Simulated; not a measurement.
# AlIn5Sb6: properties of a relaxed candidate

Aim: for this structure of AlIn5Sb6, repeat the electronic structure at other levels of theory.

Program: an electronic-structure code. Level of theory: DFT PBE, scalar-relativistic, plane waves, PAW, unless a step names another level. These are calculated values, not measurements.

1 further run of the same task is left out (set aside as unsound or not needed). Runs told in other sessions of the task aren't counted.

## Step 1: The system as given

It takes space group P-4m2 (No. 115, tetragonal). The conventional cell has a = 4.640 Å, b = 4.640 Å, c = 19.709 Å, α = 90.00°, β = 90.00°, γ = 90.00°. Al (site symmetry -4m2) is surrounded by 4 Sb at 2.74 Å. In (site symmetry 2mm) is surrounded by 4 Sb at 2.86 Å. In (site symmetry 2mm) is surrounded by 4 Sb at 2.86 to 2.87 Å. In (site symmetry -4m2) has 4 Sb at 2.86 Å in its first shell of neighbours. Around Sb (site symmetry 2mm) lie 2 Al at 2.74 Å and 2 In at 2.87 Å. Sb (site symmetry 2mm) is surrounded by 4 In at 2.86 Å.

Coordinates:

```
CELL_PARAMETERS angstrom
4.63985 0.00000 0.00000
0.00000 4.63985 0.00000
0.00000 0.00000 19.70882
ATOMIC_POSITIONS crystal
Al 0.00000 0.00000 0.00000
In 0.00000 0.00000 0.67019
In 0.50000 0.50000 0.84021
In 0.50000 0.50000 0.15979
In 0.00000 0.00000 0.32982
In 0.50000 0.50000 0.50000
Sb 0.50000 0.00000 0.92591
Sb 0.00000 0.50000 0.07409
Sb 0.50000 0.00000 0.24476
Sb 0.00000 0.50000 0.41490
Sb 0.50000 0.00000 0.58510
Sb 0.00000 0.50000 0.75524
```

It is the end of an earlier relaxation with the same method, from a generated guess; it needn't be the stable form of this composition. At a tolerance of 0.05 Å it has space group P-4m2 (No. 115); it has 35.36 Å³/atom, an uncorrected energy of -0.13 eV/atom over the elements and, on its mesh, gap none (metal).

## Step 2: Level of theory: r2SCAN

Contents of input.yaml:

```yaml
crystal:
  lattice:
    - [4.6398508, 0.0, 0.0]
    - [0.0, 4.6398508, 0.0]
    - [0.0, 0.0, 19.7088151]
  atoms:
    - { symbol: Al, position: [0.0, 0.0, 0.0] }
    - { symbol: In, position: [0.0, 0.0, 0.670185] }
    - { symbol: In, position: [0.5, 0.5, 0.840214] }
    - { symbol: In, position: [0.5, 0.5, 0.159786] }
    - { symbol: In, position: [0.0, 0.0, 0.329815] }
    - { symbol: In, position: [0.5, 0.5, 0.5] }
    - { symbol: Sb, position: [0.5, 0.0, 0.925909] }
    - { symbol: Sb, position: [0.0, 0.5, 0.074091] }
    - { symbol: Sb, position: [0.5, 0.0, 0.244755] }
    - { symbol: Sb, position: [0.0, 0.5, 0.4149] }
    - { symbol: Sb, position: [0.5, 0.0, 0.5851] }
    - { symbol: Sb, position: [0.0, 0.5, 0.755245] }
basis:
  ecutwfc: 500
kpoints:
  mp_grid: { grid: [8, 8, 2] }
  band_path:
    path:
      - [[0.0, 0.0, 0.0], [0.0, 0.5, 0.0], [0.5, 0.5, 0.0], [0.0, 0.0, 0.0], [0.0, 0.0, 0.5], [0.0, 0.5, 0.5], [0.5, 0.5, 0.5], [0.0, 0.0, 0.5]]
      - [[0.0, 0.5, 0.0], [0.0, 0.5, 0.5]]
      - [[0.5, 0.5, 0.0], [0.5, 0.5, 0.5]]
    npoints: 10
hamiltonian:
  xc: r2scan
scf:
  occupations: { method: gaussian, width: 0.1 }
  n_extra_bands: 30
output:
  forces: true
  stress: true
  eigenvalues: true
  populations: true
  dos: { projected: true, de: 0.02, nscf_kmesh: { grid: [10, 10, 3] } }
  bader: false
  write_density: true
  write_potential: true
  elf: true
  volumetric_format: npy
```

Launch:

```
$ dft run input.yaml --threads 4 --pin off --max-ram 8192MiB --backend cpu --events-out ev --progress --plain --runs-dir out
```

The program printed:

```text
Warning: RAYON_NUM_THREADS=4 ignored (pool sized by the plan → 4); use --threads N
scf.n_extra_bands = 30 over 79 filled bands (N_el = 158.0): the run solves 109 bands
Engine: dft, x86_64-unknown-linux-gnu
Pseudopotentials: kind: paw
Pseudopotential: Al, paw, valence charge 3, recommended cutoff 500 eV (meta_gga), Al.paw
Pseudopotential: In, paw, valence charge 13, recommended cutoff 500 eV (meta_gga), In.paw
Pseudopotential: Sb, paw, valence charge 15, recommended cutoff 500 eV (meta_gga), Sb.paw
Functional definition: r2SCAN
  parameter k0 = 0.174
  parameter k1 = 0.065
  parameter a1 = 4.9479
  exchange = r2scan_x(k0 = k0, k1 = k1, a1 = a1)
  correlation = r2scan_c
Crystal: 12 atoms, lattice volume = 424.296 Å³
Basis set: ecut = 500 eV, 10715 PW (Γ), exchange–correlation on 144×144×576 points (64 copies of the dense FFT grid, shifted against one another)
Bands: 109, of which v1, the nominal top of the filled ones, is band 79 counted from 1 (78 counted from 0)
Symmetry: 8 space group operations
Space group: P-4m2 (ITA 115), of the structure as read, at distance tolerance 7.5e-5 Å
k-points: 30 of 128
Non-local potential: Al, projectors of the file, l = 0: 2, l = 1: 2, l = 2: 1
Non-local potential: In, projectors of the file, l = 0: 2, l = 1: 2, l = 2: 2, l = 3: 2
Non-local potential: Sb, projectors of the file, l = 0: 2, l = 1: 2, l = 2: 2, l = 3: 2
PAW form: soft (Blöchl's): semilocal exchange-correlation on the pseudo side does not see the compensation charge
PAW frozen core: Al, regenerated for the run's functional (the file was generated under x = pbe(κ = 0.804, μ = 0.2195149727645171), c = pbe(β = 0.06672455060314922))
PAW frozen core: In, regenerated for the run's functional (the file was generated under x = pbe(κ = 0.804, μ = 0.2195149727645171), c = pbe(β = 0.06672455060314922))
PAW frozen core: Sb, regenerated for the run's functional (the file was generated under x = pbe(κ = 0.804, μ = 0.2195149727645171), c = pbe(β = 0.06672455060314922))
PAW one-centre angular grid: Al, 302 points (default); XC on 160 Gauss nodes
PAW one-centre angular grid: In, 590 points (default); XC on 289 of its mesh's 2783 points in the sphere
PAW one-centre angular grid: Sb, 590 points (default); XC on 160 Gauss nodes
Initial density: superposition of atomic densities (neutral atoms: chi_scale 0, normalization atom), corrected by the library's trained network
Initial wavefunctions: pseudopotential atomic-orbital guess
Functional: x = r2scan, c = r2scan; τ floored in thin density (d = 2e-4 eV/Å³)
SCF iter   1: F=—  HF=-67597.103174 eV  |F-HF|=—  |Δ(HF+E_count)|=         —  Δρ=5.64e-3  dr2=9.44e-2  dr2_τ=3.27e-2  ethr=1.77e-3  ⟨swp⟩=7.0  Hψ=14611  notcnv=0  defer=246
preconditioner: auto → LDOS  [insulator: Δε(μ)=0.663 eV  Ē_g=14.779 eV  σ=0.100 eV  W_gap=0.60  n_scr=94 (ndim 8)  ℏωp=17.8 eV  f_vac=0.109  D(μ)=0.31/eV (n_scr^D=2)  ε∞_Penn≈2.5  β→1.0]
SCF iter   2: F=—  HF=-67597.171249 eV  |F-HF|=—  |Δ(HF+E_count)|=   6.81e-2  Δρ=3.28e-3  dr2=1.26e-1  dr2_τ=3.41e-4  ethr=5.97e-5  ⟨swp⟩=2.0  Hψ=5439  notcnv=0  defer=711
SCF iter   3: F=—  HF=-67597.148318 eV  |F-HF|=—  |Δ(HF+E_count)|=   2.29e-2  Δρ=1.09e-3  dr2=7.62e-2  dr2_τ=1.14e-4  ethr=5.97e-5  ⟨swp⟩=2.0  Hψ=4219  notcnv=0  defer=711
SCF iter   4: F=—  HF=-67597.138365 eV  |F-HF|=—  |Δ(HF+E_count)|=   9.95e-3  Δρ=5.88e-4  dr2=2.74e-3  dr2_τ=1.79e-5  ethr=4.82e-5  ⟨swp⟩=1.2  Hψ=3617  notcnv=0  defer=658
SCF iter   5: F=—  HF=-67597.137418 eV  |F-HF|=—  |Δ(HF+E_count)|=   9.47e-4  Δρ=1.47e-4  dr2=1.43e-4  dr2_τ=8.00e-7  ethr=1.73e-6  ⟨swp⟩=2.0  Hψ=4138  notcnv=0  defer=658
SCF iter   6: F=—  HF=-67597.137382 eV  |F-HF|=—  |Δ(HF+E_count)|=   3.55e-5  Δρ=3.84e-5  dr2=2.31e-5  dr2_τ=2.75e-7  ethr=9.04e-8  ⟨swp⟩=2.0  Hψ=4034  notcnv=0  defer=658
SCF iter   7: F=—  HF=-67597.137488 eV  |F-HF|=—  |Δ(HF+E_count)|=   1.05e-4  Δρ=8.65e-6  dr2=8.23e-7  dr2_τ=1.92e-8  ethr=1.46e-8  ⟨swp⟩=2.3  Hψ=4680  notcnv=0  defer=658
SCF iter   8: F=—  HF=-67597.137488 eV  |F-HF|=—  |Δ(HF+E_count)|=   2.63e-8  Δρ=3.00e-6  dr2=1.03e-7  dr2_τ=1.81e-9  ethr=5.21e-10  ⟨swp⟩=2.0  Hψ=4769  notcnv=0  defer=658
SCF iter   9: F=-67597.137488 eV  HF=-67597.137488 eV  |F-HF|=4.95e-9  |Δ(HF+E_count)|=   9.40e-9  Δρ=1.60e-6  dr2=1.04e-8  dr2_τ=2.70e-10  ethr=6.33e-11  ⟨swp⟩=19.8  Hψ=26942  notcnv=0
SCF 1 converged in 9 iterations: F = -67597.137488 eV  dr2 = 1.04e-8
NSCF: frozen V_eff on 93 k-points
NSCF: frozen V_eff on 42 k-points
SCF converged after 9 iterations
Free energy (F): -67597.137488 eV
Harris-Foulkes:  -67597.137488 eV  (|F-HF|=4.95e-9)
Internal energy: -67597.136200 eV  (E = F + TS)
E sigma→0 (E₀):  -67597.136844 eV
Entropy (-TS):   -0.001287 eV (-0.107 meV/atom)
Fermi energy:    6.347525 eV
--- Per-component energies (eV) ---
  E_band       = -1719.322284
  E_kinetic    = 2468.052173
  E_local      = -18908.856752  (includes V_loc(G=0)·N_el)
  E_nonlocal   = 4030.265880
  E_hartree    = 8203.386849
  E_xc         = -1798.672350
  E_vxc        = -1172.031095  (∫ρ·V_xc dr)
  E_paw        = -49014.771250  (= ΣΔE_a)
  E_vpaw       = -4623.274785  (= ΣTr[D̂ρ^β])
  E_aug_tail   = 0.000034  (compensation charges beyond the density's cutoff)
  E_vtau       = 79.747904  (kinetic-family band-sum trace: ∫τ·v_τ [+ j·A + Jᵃ·Aᵃ] dr)
  E_ewald      = -12584.344625
  E_core_change = 7.803843  (= ΣΔE_core)
  E_smearing   = -0.001287  (= −TS)
  E_closure    = 0.000000  (closes the sum)
  Σ components = -67597.137488   (vs F -67597.137488, Δ=0.00e0)
--- Forces (eV/Å), atoms counted from 1 ---
  atom   1  Al    -0.00000000     0.00000000     0.00000000
  atom   2  In     0.00000000     0.00000000    -0.00074211
  atom   3  In     0.00000000     0.00000000    -0.00612338
  atom   4  In    -0.00000000     0.00000000     0.00612338
  atom   5  In     0.00000000     0.00000000     0.00074211
  atom   6  In    -0.00000000     0.00000000     0.00000000
  atom   7  Sb     0.00000000     0.00000000    -0.05494644
  atom   8  Sb     0.00000000     0.00000000     0.05494644
  atom   9  Sb    -0.00000000     0.00000000    -0.00049839
  atom  10  Sb    -0.00000000     0.00000000    -0.00014048
  atom  11  Sb     0.00000000     0.00000000     0.00014048
  atom  12  Sb     0.00000000     0.00000000     0.00049839
  max |Σ_I F_I| component: 2.08e-17 eV/Å
--- Stress (GPa, compression-positive) ---
       -1.423425       0.000000      -0.000000
        0.000000      -1.423425       0.000000
       -0.000000       0.000000      -1.433212
  P = ⅓ Tr σ = -1.4267 GPa (-14.267 kbar)
--- Band table (eV; the first three rows and the last of 30) ---
  k-point 0: bands = ["-22.8821", "-22.8821", "-22.8820", "-22.8820", "-22.8813", "-22.8812", "-22.8808", "-22.8808", "-22.8800", "-22.8800", "-22.8798", "-22.8792", "-22.8773", "-22.8772", "-22.8772", "-22.8761", "-22.8663", "-22.8663", "-22.8652", "-22.8650", "-22.8630", "-22.8629", "-22.8616", "-22.8616", "-22.8616", "-22.8609", "-22.8540", "-22.8523", "-22.8518", "-22.8508", "-8.7807", "-8.7699", "-8.7532", "-8.7373", "-8.7241", "-8.7126", "-8.7126", "-8.7066", "-8.7066", "-8.6966", "-8.6966", "-8.6868", "-8.6868", "-8.6786", "-8.6786", "-8.6513", "-8.6491", "-8.6453", "-8.6413", "-8.6406", "-8.6401", "-8.6383", "-8.6380", "-8.6369", "-8.6350", "-4.4833", "-4.1748", "-4.1214", "-3.3049", "-3.2869", "-2.6133", "0.5083", "1.5607", "1.7449", "3.7233", "3.9357", "3.9713", "3.9713", "4.4247", "4.4247", "4.5781", "4.5781", "5.4033", "5.4033", "5.5339", "5.5339", "6.1928", "6.2709", "6.2709", "6.3611", "7.6066", "7.6726", "7.9904", "8.0309", "8.3153", "8.3520", "8.6829", "8.8162", "8.9363", "9.0231", "9.5041", "9.5041", "9.5325", "10.7097", "10.7097", "10.7667", "10.7667", "12.4871", "12.6838", "12.7738", "12.9372", "12.9372", "12.9974", "12.9974", "13.3670", "13.7304", "14.0285", "14.0325", "14.1642"]
  k-point 1: bands = ["-22.8821", "-22.8821", "-22.8820", "-22.8820", "-22.8813", "-22.8812", "-22.8808", "-22.8808", "-22.8800", "-22.8800", "-22.8798", "-22.8792", "-22.8773", "-22.8772", "-22.8772", "-22.8761", "-22.8663", "-22.8663", "-22.8652", "-22.8650", "-22.8630", "-22.8629", "-22.8616", "-22.8616", "-22.8616", "-22.8609", "-22.8540", "-22.8524", "-22.8518", "-22.8508", "-8.7808", "-8.7696", "-8.7536", "-8.7369", "-8.7242", "-8.7126", "-8.7126", "-8.7065", "-8.7065", "-8.6967", "-8.6967", "-8.6867", "-8.6867", "-8.6786", "-8.6786", "-8.6512", "-8.6494", "-8.6451", "-8.6415", "-8.6406", "-8.6401", "-8.6383", "-8.6379", "-8.6369", "-8.6350", "-4.4352", "-4.3539", "-3.7889", "-3.7506", "-2.8342", "-2.8299", "0.7687", "0.9215", "2.5826", "2.7854", "3.9841", "3.9841", "4.3138", "4.3138", "4.8535", "4.8535", "4.9315", "5.0004", "5.0004", "5.1503", "5.9469", "5.9469", "6.0722", "6.0722", "7.2829", "7.5700", "7.6584", "7.7355", "8.0881", "8.1395", "8.2881", "8.3576", "9.0524", "9.1020", "9.2532", "9.3278", "9.8621", "9.8621", "9.8827", "9.8827", "11.7802", "11.7802", "11.8516", "11.8516", "12.5139", "12.7670", "12.8930", "13.0318", "13.7728", "13.8028", "14.0285", "14.0421", "14.0421", "14.0881"]
  k-point 2: bands = ["-22.8822", "-22.8821", "-22.8821", "-22.8820", "-22.8811", "-22.8810", "-22.8809", "-22.8808", "-22.8801", "-22.8801", "-22.8796", "-22.8790", "-22.8773", "-22.8772", "-22.8770", "-22.8759", "-22.8662", "-22.8662", "-22.8651", "-22.8649", "-22.8630", "-22.8630", "-22.8617", "-22.8617", "-22.8616", "-22.8610", "-22.8540", "-22.8525", "-22.8517", "-22.8507", "-8.7782", "-8.7679", "-8.7519", "-8.7362", "-8.7224", "-8.7162", "-8.7113", "-8.7086", "-8.7059", "-8.6988", "-8.6967", "-8.6893", "-8.6876", "-8.6814", "-8.6799", "-8.6495", "-8.6477", "-8.6443", "-8.6412", "-8.6407", "-8.6406", "-8.6389", "-8.6376", "-8.6376", "-8.6359", "-4.3924", "-4.0911", "-4.0377", "-3.2518", "-3.2384", "-2.6093", "0.5412", "1.4448", "1.6212", "3.2518", "3.4045", "3.7274", "4.0493", "4.1745", "4.3123", "4.4991", "4.6503", "4.9013", "5.4226", "5.4738", "5.5412", "5.5551", "5.9120", "6.2173", "7.3877", "7.7725", "8.0963", "8.1846", "8.2071", "8.2205", "8.6208", "9.0409", "9.1650", "9.3157", "9.4008", "9.5580", "9.5964", "9.9761", "10.6163", "10.6808", "10.7867", "10.9435", "11.9557", "12.0082", "12.4959", "12.5843", "12.9442", "13.0491", "13.1161", "13.6814", "13.8420", "14.1806", "14.1809", "14.2696"]
  k-point 29: bands = ["-22.8831", "-22.8831", "-22.8829", "-22.8828", "-22.8815", "-22.8814", "-22.8802", "-22.8802", "-22.8790", "-22.8783", "-22.8783", "-22.8767", "-22.8767", "-22.8760", "-22.8737", "-22.8737", "-22.8650", "-22.8650", "-22.8649", "-22.8641", "-22.8641", "-22.8633", "-22.8633", "-22.8620", "-22.8620", "-22.8600", "-22.8542", "-22.8542", "-22.8495", "-22.8495", "-8.7840", "-8.7840", "-8.7785", "-8.7785", "-8.7323", "-8.7323", "-8.6874", "-8.6874", "-8.6809", "-8.6809", "-8.6794", "-8.6790", "-8.6782", "-8.6781", "-8.6769", "-8.6562", "-8.6556", "-8.6542", "-8.6521", "-8.6504", "-8.6369", "-8.6361", "-8.6339", "-8.6316", "-8.6313", "-2.7287", "-2.7287", "-2.5416", "-2.5416", "-2.5272", "-2.5272", "0.5212", "0.5590", "0.5599", "0.5668", "0.6396", "0.6496", "3.4660", "3.5284", "3.6794", "3.6794", "3.8885", "3.9125", "3.9614", "3.9795", "3.9795", "4.0134", "4.0134", "4.0312", "7.9771", "8.1948", "8.2301", "8.2750", "8.2750", "8.3232", "8.3232", "8.5121", "9.9271", "10.1500", "10.5091", "10.5091", "10.8010", "10.8010", "11.4722", "11.5486", "13.8090", "13.8090", "13.8793", "13.8793", "13.8912", "13.9179", "13.9359", "13.9692", "14.3896", "15.5995", "15.6265", "15.6719", "15.6719", "15.7249"]
--- Löwdin populations: 12 sites ---
  site symbol       q [e]
     0     Al      2.9117
     1     In     12.9882
     2     In     12.9905
     3     In     12.9905
     4     In     12.9882
     5     In     12.9887
     6     Sb     14.9993
     7     Sb     14.9993
     8     Sb     14.9694
     9     Sb     14.9699
    10     Sb     14.9699
    11     Sb     14.9694
  spilling = 0.001677 (of n_electrons = 158.000000)
```

Wall time 2.9 min (4 threads of Intel Xeon Platinum 8488C (Sapphire Rapids), shared host); peak memory 4.3 GiB.

Site by site:

```csv
atom,Löwdin electrons
Al1,2.91
In2,12.99
In3,12.99
In4,12.99
In5,12.99
In6,12.99
Sb7,15.00
Sb8,15.00
Sb9,14.97
Sb10,14.97
Sb11,14.97
Sb12,14.97
```

The Löwdin counts miss 0.26 of the 158 electrons, which the atomic orbitals do not span, so they are no charges.

From bands.tsv, the levels nearest the gap at the path's corners, in eV from the valence-band top:

```tsv
point	band 76	band 77	band 78	band 79	band 80	band 81	band 82	band 83
Γ	-0.74	-0.08	0.00	0.00	0.09	1.34	1.40	1.72
X	-0.89	-0.88	-0.86	-0.86	1.25	1.27	1.32	1.36
M	-2.20	-2.15	-2.15	-2.11	1.41	1.65	1.65	1.69
Γ	-0.74	-0.08	0.00	0.00	0.09	1.34	1.40	1.72
Z	-0.32	-0.32	-0.20	-0.20	1.01	1.30	1.39	1.46
R	-0.89	-0.89	-0.86	-0.86	0.76	0.84	1.84	2.02
A	-2.29	-2.26	-2.26	-2.24	1.71	1.92	1.96	2.00
Z	-0.32	-0.32	-0.20	-0.20	1.01	1.30	1.39	1.46
X	-0.89	-0.88	-0.86	-0.86	1.25	1.27	1.32	1.36
R	-0.89	-0.89	-0.86	-0.86	0.76	0.84	1.84	2.02
M	-2.20	-2.15	-2.15	-2.11	1.41	1.65	1.65	1.69
A	-2.29	-2.26	-2.26	-2.24	1.71	1.92	1.96	2.00
```

Highest filled and lowest empty level along the path:

```
distance (1/Å)  highest filled (eV)  lowest empty (eV)
          0.00                 0.00               0.09
          0.27                -0.14               1.40
          0.54                -0.60               0.93
          0.81                -1.08               1.60
          1.08                -1.72               1.94
          1.35                -2.11               1.41
          1.74                -1.31               1.64
          2.12                -0.34               1.43
          2.34                -0.01               0.26
          2.41                -0.09               0.71
          2.47                -0.20               1.01
          2.74                -0.27               1.16
          3.01                -0.60               1.00
          3.28                -1.03               1.29
          3.55                -1.76               1.72
          3.83                -2.24               1.71
          4.21                -1.22               2.04
          4.59                -0.14               1.38
          4.80                -0.86               1.21
          4.86                -0.86               0.92
          4.93                -0.86               0.76
          4.97                -2.12               1.43
          5.04                -2.18               1.55
          5.10                -2.24               1.71
```

Counts of states by energy window (eV from the valence-band top), total and by projection:

```
from  to  total  Al 3p  In 5s  In 5p  Sb 5s  Sb 5p
  -8  -7   0.00   0.00   0.00   0.00   0.00   0.00
  -7  -6   0.00   0.00   0.00   0.00   0.00   0.00
  -6  -5   6.99   0.08   2.87   0.34   0.28   2.96
  -5  -4   3.11   0.06   0.93   0.22   0.33   1.32
  -4  -3   1.53   0.08   0.32   0.16   0.18   0.71
  -3  -2   9.79   0.73   0.28   2.71   0.16   5.75
  -2  -1  10.82   0.43   0.17   2.87   0.10   7.11
  -1   0   3.76   0.07   0.02   0.79   0.02   2.80
   0   1   0.09   0.00   0.03   0.01   0.02   0.02
   1   2   5.22   0.32   1.22   1.00   0.61   1.58
   2   3   8.22   0.45   1.46   2.08   0.81   2.45
   3   4   8.66   0.77   0.40   3.93   0.50   1.86
   4   5   9.95   0.70   0.28   4.23   0.25   2.44
   5   6   7.85   0.52   0.17   2.83   0.27   1.74
```

Below -8 eV lie 122 or so more states.

Density in a lattice plane of the grid's cell (edges 4.64 and 19.71 Å, at 0.000 of the third edge), which holds Al and In and Sb.

Ten even steps from ' ' (0.01 e/Å³) to '@' (20.85 e/Å³):
```
      --    
      ::    
            
            
            
..          
--          
      **    
      ..    
            
            
            
--          
..          
      @@    
            
            
            
            
            
```
Columns run along the first of these edges and rows up along the second, over one cell in 6 and 20 even steps from the bottom left corner. Atoms in the plane (fractional): Al at (0.00, 0.00), In at (0.00, 0.67), In at (0.00, 0.33), Sb at (0.50, 0.93), Sb at (0.50, 0.24), Sb at (0.50, 0.59).

ELF in the same plane.

Ten even steps from ' ' (0.00) to '@' (0.87):
```
++@@==  ==@@
..++==  ==++
    ==**==  
            
::..      ..
..--::  ::--
  ::##**##::
::**--  --**
  ====::====
    --++--  
            
::::      ::
  --::..::--
..::##==##::
::**--  --**
  --++--++--
    ..--..  
..          
++--      --
--++%%**%%++
```
Columns run along the first of these edges and rows up along the second, over one cell in 6 and 20 even steps from the bottom left corner. Atoms in the plane (fractional): Al at (0.00, 0.00), In at (0.00, 0.67), In at (0.00, 0.33), Sb at (0.50, 0.93), Sb at (0.50, 0.24), Sb at (0.50, 0.59).

Both are smooth fields of the valence electrons: close to the nuclei they are not physical.

Outside the cores ELF peaks at 0.92 on the Al–Sb line, 1.1 Å from Al; 0.70 on the Sb–In line, 1.3 Å from Sb; 0.68 beside Sb, off the lines to its neighbours, 1.4 Å from Sb.

[end of part 1 of 2]
